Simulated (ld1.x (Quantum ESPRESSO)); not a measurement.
# Cs: generating and testing an ultrasoft potential, part 2 of 2

Do these settings give a usable potential? It is generated, then checked for transferability, scattering, ghosts and hardness.

ld1.x (Quantum ESPRESSO) 7.5; PBE, scalar-relativistic. Step numbers count through all parts.

## 3. Configuration tests

Cs.test.in reads:

```
 &input
   title='Cs', zed=55., rel=1, dft='PBE', iswitch=2,
   config='[Xe] 5d0 6s1 6p0'
 /
 &test
   file_pseudo='Cs.UPF', nconf=8,
   configts(1)='5s2 5p6 5d0 6s1 6p0',
   configts(2)='5s2 5p6 5d0 6s0 6p0',
   configts(3)='5s2 5p6 5d0 6s0.5 6p0',
   configts(4)='5s2 5p6 5d0 6s0 6p1',
   configts(5)='5s2 5p6 5d1 6s0 6p0',
   configts(6)='5s1 5p6 5d0 6s1 6p0',
   configts(7)='5s2 5p5 5d0 6s1 6p0',
   configts(8)='5s2 5p6 5d0.5 6s0.5 6p0'
 /
```

Run with:

```bash
$ ld1.x < Cs.test.in > Cs.test.out
```

Cs.test.out, the pseudopotential blocks, each with the warnings that came before it:

```text
     ---------------------- Testing the pseudopotential ----------------------

     Cs
     scalar relativistic calculation

     atomic number is 55.00   valence charge is  9.00
     dft =PBE   lsd =0 sic =0 latt =0  beta=0.20 tr2=1.0E-14
     mesh =1251 r(mesh) = 101.25750 xmin = -7.00 dx = 0.01250

     n l     nl             e AE (Ry)        e PS (Ry)    De AE-PS (Ry)
     1 0     5S   1( 2.00)       -1.96474       -1.96473       -0.00001
     2 1     5P   1( 6.00)       -0.99354       -0.99353       -0.00001
     3 2     5D   1( 0.00)       -0.02820       -0.02820       -0.00000
     2 0     6S   1( 1.00)       -0.15333       -0.15333       -0.00000
     3 1     6P   1( 0.00)       -0.05427       -0.05427       -0.00000

     eps = 6.2E-15  iter = 12

     Etot =  -15573.867606 Ry,   -7786.933803 Ha, -211893.263388 eV
     Etotps =   -40.750117 Ry,     -20.375059 Ha,    -554.433592 eV

     Ekin =      11.349409 Ry,       5.674705 Ha,     154.416577 eV
     Encl =     -68.917330 Ry,     -34.458665 Ha,    -937.668041 eV
     Ehrt =      32.532641 Ry,      16.266320 Ha,     442.629128 eV
     Ecxc =      -6.170135 Ry,      -3.085068 Ha,     -83.948964 eV
     Epseu=      -9.544702 Ry,      -4.772351 Ha,    -129.862292 eV

     ---------------------- End of pseudopotential test ----------------------

     ---------------------- Testing the pseudopotential ----------------------

     Cs
     scalar relativistic calculation

     atomic number is 55.00   valence charge is  9.00
     dft =PBE   lsd =0 sic =0 latt =0  beta=0.20 tr2=1.0E-14
     mesh =1251 r(mesh) = 101.25750 xmin = -7.00 dx = 0.01250

     n l     nl             e AE (Ry)        e PS (Ry)    De AE-PS (Ry)
     1 0     5S   1( 2.00)       -2.34740       -2.34658       -0.00082
     2 1     5P   1( 6.00)       -1.37222       -1.37136       -0.00086
     3 2     5D   1( 0.00)       -0.32319       -0.32209       -0.00110
     2 0     6S   1( 0.00)       -0.41445       -0.41368       -0.00077
     3 1     6P   1( 0.00)       -0.25144       -0.25222        0.00078

     eps = 9.7E-15  iter =133

     Etot =  -15573.583621 Ry,   -7786.791811 Ha, -211889.399574 eV
     Etotps =   -40.466321 Ry,     -20.233161 Ha,    -550.572349 eV
     dEtot_ae =       0.283985 Ry
     dEtot_ps =       0.283796 Ry,   Delta E=       0.000189 Ry

     Ekin =      11.130139 Ry,       5.565069 Ha,     151.433253 eV
     Encl =     -65.464264 Ry,     -32.732132 Ha,    -890.686693 eV
     Ehrt =      29.318429 Ry,      14.659214 Ha,     398.897545 eV
     Ecxc =      -5.984163 Ry,      -2.992081 Ha,     -81.418682 eV
     Epseu=      -9.466462 Ry,      -4.733231 Ha,    -128.797773 eV

     ---------------------- End of pseudopotential test ----------------------

     ---------------------- Testing the pseudopotential ----------------------

     Cs
     scalar relativistic calculation

     atomic number is 55.00   valence charge is  9.00
     dft =PBE   lsd =0 sic =0 latt =0  beta=0.20 tr2=1.0E-14
     mesh =1251 r(mesh) = 101.25750 xmin = -7.00 dx = 0.01250

     n l     nl             e AE (Ry)        e PS (Ry)    De AE-PS (Ry)
     1 0     5S   1( 2.00)       -2.14318       -2.14303       -0.00014
     2 1     5P   1( 6.00)       -1.17062       -1.17044       -0.00018
     3 2     5D   1( 0.00)       -0.16437       -0.16421       -0.00016
     2 0     6S   1( 0.50)       -0.28179       -0.28166       -0.00013
     3 1     6P   1( 0.00)       -0.15685       -0.15702        0.00017

     eps = 6.5E-15  iter = 50

     Etot =  -15573.759516 Ry,   -7786.879758 Ha, -211891.792741 eV
     Etotps =   -40.642039 Ry,     -20.321020 Ha,    -552.963114 eV
     dEtot_ae =       0.108090 Ry
     dEtot_ps =       0.108078 Ry,   Delta E=       0.000012 Ry

     Ekin =      11.267582 Ry,       5.633791 Ha,     153.303264 eV
     Encl =     -67.307646 Ry,     -33.653823 Ha,    -915.767182 eV
     Ehrt =      30.991442 Ry,      15.495721 Ha,     421.660048 eV
     Ecxc =      -6.078318 Ry,      -3.039159 Ha,     -82.699735 eV
     Epseu=      -9.515098 Ry,      -4.757549 Ha,    -129.459509 eV

     ---------------------- End of pseudopotential test ----------------------

     Warning: convergence not achieved
     ---------------------- Testing the pseudopotential ----------------------

     Cs
     scalar relativistic calculation

     atomic number is 55.00   valence charge is  9.00
     dft =PBE   lsd =0 sic =0 latt =0  beta=0.20 tr2=1.0E-14
     mesh =1251 r(mesh) = 101.25750 xmin = -7.00 dx = 0.01250

     n l     nl             e AE (Ry)        e PS (Ry)    De AE-PS (Ry)
     1 0     5S   1( 2.00)       -2.05745       -2.05559       -0.00186
     2 1     5P   1( 6.00)       -1.08389       -1.08191       -0.00198
     3 2     5D   1( 0.00)       -0.08136       -0.08050       -0.00087
     2 0     6S   1( 0.00)       -0.19841       -0.19733       -0.00108
     3 1     6P   1( 1.00)       -0.09521       -0.09530        0.00008

     eps = 1.9E-02  iter =201

     Etot =  -15573.766826 Ry,   -7786.883413 Ha, -211891.892202 eV
     Etotps =   -40.649879 Ry,     -20.324940 Ha,    -553.069784 eV
     dEtot_ae =       0.100780 Ry
     dEtot_ps =       0.100238 Ry,   Delta E=       0.000542 Ry

     Ekin =      11.390823 Ry,       5.695412 Ha,     154.980045 eV
     Encl =     -68.081185 Ry,     -34.040593 Ha,    -926.291715 eV
     Ehrt =      31.764672 Ry,      15.882336 Ha,     432.180383 eV
     Ecxc =      -6.125316 Ry,      -3.062658 Ha,     -83.339163 eV
     Epseu=      -9.598874 Ry,      -4.799437 Ha,    -130.599333 eV

     ---------------------- End of pseudopotential test ----------------------

     Warning: n=1, l=0 expected 0 nodes, found 1
     ---------------------- Testing the pseudopotential ----------------------

     Cs
     scalar relativistic calculation

     atomic number is 55.00   valence charge is  9.00
     dft =PBE   lsd =0 sic =0 latt =0  beta=0.20 tr2=1.0E-14
     mesh =1251 r(mesh) = 101.25750 xmin = -7.00 dx = 0.01250

     n l     nl             e AE (Ry)        e PS (Ry)    De AE-PS (Ry)
     1 0     5S   1( 2.00)       -1.97519       -1.97830        0.00311
     2 1     5P   1( 6.00)       -1.00592       -1.00763        0.00171
     3 2     5D   1( 1.00)       -0.04236       -0.04239        0.00003
     2 0     6S   1( 0.00)       -0.16297       -0.16292       -0.00005
     3 1     6P   1( 0.00)       -0.06929       -0.06966        0.00037

     eps = 8.3E-15  iter = 94

     Etot =  -15573.744747 Ry,   -7786.872374 Ha, -211891.591804 eV
     Etotps =   -40.627208 Ry,     -20.313604 Ha,    -552.761319 eV
     dEtot_ae =       0.122859 Ry
     dEtot_ps =       0.122910 Ry,   Delta E=      -0.000051 Ry

     Ekin =      11.271162 Ry,       5.635581 Ha,     153.351966 eV
     Encl =     -68.791241 Ry,     -34.395621 Ha,    -935.952521 eV
     Ehrt =      32.416170 Ry,      16.208085 Ha,     441.044460 eV
     Ecxc =      -6.194409 Ry,      -3.097205 Ha,     -84.279234 eV
     Epseu=      -9.328888 Ry,      -4.664444 Ha,    -126.925991 eV

     ---------------------- End of pseudopotential test ----------------------

     Warning: convergence not achieved
     Warning: n=2, l=1 expected 0 nodes, found 1
     ---------------------- Testing the pseudopotential ----------------------

     Cs
     scalar relativistic calculation

     atomic number is 55.00   valence charge is  9.00
     dft =PBE   lsd =0 sic =0 latt =0  beta=0.20 tr2=1.0E-14
     mesh =1251 r(mesh) = 101.25750 xmin = -7.00 dx = 0.01250

     n l     nl             e AE (Ry)        e PS (Ry)    De AE-PS (Ry)
     1 0     5S   1( 1.00)       -2.71067       -2.71648        0.00581  !
     2 1     5P   1( 6.00)       -1.69013       -1.69408        0.00395
     3 2     5D   1( 0.00)       -0.51152       -0.50413       -0.00739  !
     2 0     6S   1( 1.00)       -0.54515       -0.54570        0.00055
     3 1     6P   1( 0.00)       -0.36024       -0.35822       -0.00202

     eps = 1.8E+02  iter =201

     Etot =  -15571.538964 Ry,   -7785.769482 Ha, -211861.580603 eV
     Etotps =   -38.419016 Ry,     -19.209508 Ha,    -522.717342 eV
     dEtot_ae =       2.328642 Ry
     dEtot_ps =       2.331101 Ry,   Delta E=      -0.002460 Ry

     Ekin =      12.301317 Ry,       6.150659 Ha,     167.367948 eV
     Encl =     -62.324584 Ry,     -31.162292 Ha,    -847.969165 eV
     Ehrt =      26.601473 Ry,      13.300737 Ha,     361.931479 eV
     Ecxc =      -5.458334 Ry,      -2.729167 Ha,     -74.264418 eV
     Epseu=      -9.538888 Ry,      -4.769444 Ha,    -129.783187 eV

     ---------------------- End of pseudopotential test ----------------------

     Warning: convergence not achieved
     ---------------------- Testing the pseudopotential ----------------------

     Cs
     scalar relativistic calculation

     atomic number is 55.00   valence charge is  9.00
     dft =PBE   lsd =0 sic =0 latt =0  beta=0.20 tr2=1.0E-14
     mesh =1251 r(mesh) = 101.25750 xmin = -7.00 dx = 0.01250

     n l     nl             e AE (Ry)        e PS (Ry)    De AE-PS (Ry)
     1 0     5S   1( 2.00)       -2.66063       -2.66391        0.00327
     2 1     5P   1( 5.00)       -1.64993       -1.65305        0.00312
     3 2     5D   1( 0.00)       -0.49502       -0.48961       -0.00541  !
     2 0     6S   1( 1.00)       -0.54009       -0.54019        0.00009
     3 1     6P   1( 0.00)       -0.35818       -0.35740       -0.00077

     eps = 7.9E-03  iter =201

     Etot =  -15572.554573 Ry,   -7786.277286 Ha, -211875.398656 eV
     Etotps =   -39.436368 Ry,     -19.718184 Ha,    -536.559121 eV
     dEtot_ae =       1.313034 Ry
     dEtot_ps =       1.313749 Ry,   Delta E=      -0.000716 Ry

     Ekin =      11.917778 Ry,       5.958889 Ha,     162.149635 eV
     Encl =     -62.739214 Ry,     -31.369607 Ha,    -853.610499 eV
     Ehrt =      26.929200 Ry,      13.464600 Ha,     366.390431 eV
     Ecxc =      -5.511439 Ry,      -2.755719 Ha,     -74.986942 eV
     Epseu=     -10.032693 Ry,      -5.016347 Ha,    -136.501746 eV

     ---------------------- End of pseudopotential test ----------------------

     ---------------------- Testing the pseudopotential ----------------------

     Cs
     scalar relativistic calculation

     atomic number is 55.00   valence charge is  9.00
     dft =PBE   lsd =0 sic =0 latt =0  beta=0.20 tr2=1.0E-14
     mesh =1251 r(mesh) = 101.25750 xmin = -7.00 dx = 0.01250

     n l     nl             e AE (Ry)        e PS (Ry)    De AE-PS (Ry)
     1 0     5S   1( 2.00)       -1.96788       -1.96945        0.00157
     2 1     5P   1( 6.00)       -0.99774       -0.99859        0.00085
     3 2     5D   1( 0.50)       -0.03437       -0.03436       -0.00000
     2 0     6S   1( 0.50)       -0.15736       -0.15733       -0.00004
     3 1     6P   1( 0.00)       -0.06101       -0.06120        0.00019

     eps = 8.8E-15  iter = 57

     Etot =  -15573.805662 Ry,   -7786.902831 Ha, -211892.420588 eV
     Etotps =   -40.688129 Ry,     -20.344065 Ha,    -553.590204 eV
     dEtot_ae =       0.061945 Ry
     dEtot_ps =       0.061988 Ry,   Delta E=      -0.000043 Ry

     Ekin =      11.310500 Ry,       5.655250 Ha,     153.887196 eV
     Encl =     -68.873319 Ry,     -34.436659 Ha,    -937.069242 eV
     Ehrt =      32.491652 Ry,      16.245826 Ha,     442.071452 eV
     Ecxc =      -6.182537 Ry,      -3.091268 Ha,     -84.117695 eV
     Epseu=      -9.434427 Ry,      -4.717213 Ha,    -128.361914 eV

     ---------------------- End of pseudopotential test ----------------------
```

3 tests gave no usable energy difference (5s2 5p6 5d0 6s0 6p1; 5s1 5p6 5d0 6s1 6p0; 5s2 5p5 5d0 6s1 6p0).

Excitation and ionisation energies from 5s2 5p6 5d0 6s1 6p0, with the error of the potential. A star marks tests that logged a warning.

```tsv
valence configuration	charge	ΔE all-electron (eV)	error AE − PS (meV)
5s2 5p6 5d0 6s0 6p0	+1	3.864	+2.6
5s2 5p6 5d0 6s0.5 6p0	+0.5	1.471	+0.2
5s2 5p6 5d1 6s0 6p0 *	0	1.672	-0.7
5s2 5p6 5d0.5 6s0.5 6p0	0	0.843	-0.6
```

## 4. Scattering by logarithmic derivatives

Taken from the files of the generation run. The phase is arctan(r·u′/u) with u = r·R, unwrapped, with energies in Ry. A pole is an energy at which the radial function vanishes at the test radius. The pseudo phase is shifted by a multiple of π to meet the all-electron one at the reference energy. Levels narrower than the energy grid can be missing from the poles. The last column is the largest difference on the grid between −1 and +1 Ry.

| channel | radius (bohr) | reference (Ry) | poles AE | poles PS | window around the reference with phases within 0.05 rad (Ry) | largest difference near zero (rad) |
| --- | --- | --- | --- | --- | --- | --- |
| s | 4.53 | -0.15 | -1.96, 0.71, 3.84 | -1.96, 0.71, 3.69 | below 1.9 | 0.001 |
| p | 4.53 | -0.05 | -0.96, 1.30, 4.59 | -0.96, 1.29, 4.36 | below 2.5 | 0.000 |
| d | 4.53 | -0.03 | 0.31, 2.45 | 0.33, 2.53 | below 0.7 | 0.077 |

Phases (rad) along the scan:

```tsv
E (Ry)	d AE	d PS	s AE	s PS
-4.00	1.460	1.460	1.455	1.455
-3.52	1.453	1.453	1.447	1.447
-3.04	1.444	1.444	1.436	1.436
-2.56	1.432	1.433	1.421	1.421
-2.08	1.417	1.418	1.389	1.389
-1.60	1.395	1.396	-1.762	-1.762
-1.12	1.358	1.360	-1.816	-1.816
-0.64	1.281	1.284	-1.947	-1.947
-0.16	0.835	0.840	-2.891	-2.891
0.32	-1.581	-1.564	-4.536	-4.536
0.80	-1.900	-1.823	-4.737	-4.738
1.28	-3.705	-2.767	-4.857	-4.859
1.76	-4.541	-4.458	-5.108	-5.124
2.24	-4.677	-4.655	-7.072	-7.165
2.72	-4.751	-4.744	-7.670	-7.688
3.20	-4.832	-4.830	-7.783	-7.795
3.68	-5.027	-5.023	-7.839	-7.853
4.16	-7.026	-6.771	-7.881	-7.902
4.64	-7.676	-7.626	-7.926	-7.972
```

## 5. Plane-wave convergence, by spherical Bessel functions

This step uses the generator's waves and projectors in a separate script. Basis: spherical Bessel functions vanishing at 20 bohr, q² up to the cutoff; potential fixed at the reference.

All-electron valence levels (Ry): 5s -1.9647, 6s -0.1533, 5p -0.9935, 6p -0.0543, 5d -0.0282. The lowest levels of each channel (Ry) by cutoff; the last column sums, over occupied levels, occupation times the distance from the level at 400 Ry. A positive value at high cutoff is not a bound level.

```tsv
cutoff (Ry)	s #1	s #2	p #1	p #2	d #1	f #1	Σ f·Δε (mRy)
8	-1.9644	-0.1519	-0.9929	-0.0516	-0.0278	0.0751	6.4
10	-1.9646	-0.1530	-0.9933	-0.0529	-0.0278	0.0751	2.2
12	-1.9646	-0.1533	-0.9934	-0.0535	-0.0278	0.0751	1.5
15	-1.9647	-0.1534	-0.9935	-0.0537	-0.0278	0.0751	0.3
18	-1.9647	-0.1534	-0.9935	-0.0537	-0.0278	0.0751	0.2
21	-1.9647	-0.1534	-0.9935	-0.0537	-0.0278	0.0751	0.2
400	-1.9647	-0.1534	-0.9936	-0.0537	-0.0278	0.0751	0.0
```

The sum stays within 10 mRy from 8 Ry and within 1 mRy from 15 Ry. The sum leaves out empty levels, which can need more. Ghost test: no level below the all-electron spectrum of its channel (s, p, d, f tested).

## 6. Outcome

What follows sums up all 2 parts.

| quantity | value |
| --- | --- |
| cutoffs for 10 and 1 mRy, occupied levels | 8 Ry and 15 Ry |
| bound ghosts | none found |
| largest test error (AE − PS) | +2.6 meV, for 5s2 5p6 5d0 6s0 6p0 (3 tests unsolved) |
| largest phase difference near zero energy, channels read | 0.077 rad |
| lowest eigenvalue of the overlap (Bessel basis) | 0.150 (p) |
| density cutoff estimated by the generator | 59 Ry |

The worst unpolarised test, 5s2 5p6 5d0 6s0 6p0, is off by 2.6 meV on 3.9 eV; by total energies transferability rates as very good where solved. Of the tests 3 gave no usable energy difference, which is a warning in itself. It counts as soft on the atom at that tolerance, with 8 Ry needed at the looser tolerance. The slowest occupied level is 6s: taken alone it needs 10 Ry to come within 1 mRy, against 8 Ry for 5s. The Bessel-basis test finds no level below the valence levels. Of the channels read, d scatters worst near zero energy, by up to 0.08 rad.

Time and hardware: the calculation behind this took 3.9 s (wall time) on one thread of Arm Neoverse V1. The machine was shared with other jobs, which can slow a run.
